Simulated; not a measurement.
# PdCl2: the cost of one run

Program: an electronic-structure code. Level of theory: DFT PBE+U (U = 3 eV, J = 0.5 eV on Pd d, around-mean-field double counting), plane waves, PAW. These are calculated values, not measurements.

## 1. Starting point

Symmetry: Fm-3m, No. 225, cubic system. The conventional cell has a = 6.399 Å, b = 6.399 Å, c = 6.399 Å, α = 90.00°, β = 90.00°, γ = 90.00°. Around Pd (site symmetry m-3m) lie 8 Cl at 2.77 Å. Around Cl (site symmetry -43m) lie 4 Pd at 2.77 Å.

Coordinates:

```cif
data_structure
_symmetry_space_group_name_H-M 'P 1'
_symmetry_Int_Tables_number 1
_cell_length_a 4.5250
_cell_length_b 4.5250
_cell_length_c 4.5250
_cell_angle_alpha 60.000
_cell_angle_beta 60.000
_cell_angle_gamma 60.000
_cell_volume 65.52
loop_
_atom_site_label
_atom_site_type_symbol
_atom_site_fract_x
_atom_site_fract_y
_atom_site_fract_z
_atom_site_occupancy
Pd1 Pd 0.00000 0.00000 0.00000 1
Cl1 Cl 0.25000 0.25000 0.25000 1
Cl2 Cl 0.75000 0.75000 0.75000 1
```

Magnetic order typed: ferromagnetic.

An earlier series on this cell reached its lowest free state from «from atoms, default search», perhaps among other starts.

## 2. Random orbitals: single harmonics, second filling

File input.yaml:

```yaml
crystal:
  lattice:
    - [0.0, 3.19967611, 3.19967611]
    - [3.19967611, 0.0, 3.19967611]
    - [3.19967611, 3.19967611, 0.0]
  atoms:
    - { symbol: Pd, position: [0.0, 0.0, 0.0], spin: 0.3 }
    - { symbol: Cl, position: [0.25, 0.25, 0.25] }
    - { symbol: Cl, position: [0.75, 0.75, 0.75] }
basis:
  ecutwfc: 420
  ecutrho_ratio: 4
kpoints:
  mp_grid: { grid: [5, 5, 5] }
hamiltonian:
  xc: pbe
  hubbard:
    sites:
      - { site: 0, l: d, u: 3.0, j: 0.5, starting_ns: [{ spin: up, occupation_matrix: s0up }, { spin: down, occupation_matrix: s0down }] }
    double_counting: amf
    occupation_matrices:
      s0up:
        matrix:
          - [0.97, 0.0, 0.0, 0.0, 0.0]
          - [0.0, 0.02, 0.0, 0.0, 0.0]
          - [0.0, 0.0, 0.97, 0.0, 0.0]
          - [0.0, 0.0, 0.0, 0.97, 0.0]
          - [0.0, 0.0, 0.0, 0.0, 0.97]
      s0down:
        matrix:
          - [0.97, 0.0, 0.0, 0.0, 0.0]
          - [0.0, 0.97, 0.0, 0.0, 0.0]
          - [0.0, 0.0, 0.97, 0.0, 0.0]
          - [0.0, 0.0, 0.0, 0.97, 0.0]
          - [0.0, 0.0, 0.0, 0.0, 0.02]
    ns_hold: { iters: 12 }
scf:
  occupations: { method: gaussian, width: 0.05 }
  lower_state_search: "off"
  max_iter: 150
output:
  forces: true
  stress: true
  eigenvalues: true
  populations: true
  hubbard: { sites: [{ site: 0, l: d }] }
magnetization:
  spin_polarized: true
```

The typed matrices put 0.97 on the chosen orbitals and 0.02 on the others, and are held for 12 cycles.

Command:

```
$ dft run input.yaml --threads 2 --pin off --max-ram 3072MiB --backend cpu --events-out ev --progress --plain --runs-dir out
```

**Question.** How long does this run take on 2 threads of Arm Neoverse V1, shared host, and how much memory does it need?

About 7.4 s, with a peak of 0.38 GiB.
